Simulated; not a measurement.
WS:

```
W S
1.0
     3.00789    0.00000    0.00000
     0.00000    3.00789    0.00000
     0.00000    0.00000    3.00789
W S
1 1
Direct
  0.50000 0.50000 0.50000
  0.00000 0.00000 0.00000
```

The cell was built by a generator and needn't be a form met in nature.

Base run:

| Item | Value |
| --- | --- |
| Program | unnamed code |
| Functional | LDA |
| Potentials or basis | built-in PAW |
| Cutoff | 420 eV (not typed: the program's choice for these potentials) |
| k mesh | 9 × 9 × 9 |
| Occupations | fermi-dirac, width 0.05 eV |
| Spin | no spin polarisation |
| Hubbard terms | W d U = 8 eV |

Its results: band gap on the k mesh none (metal or under the smearing width); pressure 29.6 GPa.

Task: The run is repeated on the same cell with these changes: hubbard terms from W d U = 8 eV to W d U = 3 eV. What comes out?

Result: Band gap on the k mesh none (metal or under the smearing width); pressure -10.9 GPa.

Caveats: spin-orbit coupling is left out, which moves the levels of the heavy elements; U without spin polarisation on a metal has little footing; the PAW data sets come from PBE, with cores solved anew for the run's functional, which leaves a small shift of forces and pressure; the pressure on the cell as given is tens of GPa (some runs).

Cost: of two timed runs behind this (LDA+U band structure; inputs of 2 atoms), the shorter took 1.6 s of wall time and the longer 3.9 s, on 2 threads of Arm Neoverse V2. Launch command: `dft run input.yaml --threads 2 --pin off --max-ram 5632MiB --backend cpu --events-out ev --progress --plain --runs-dir out`. The hosts were shared, and the program was a development build.
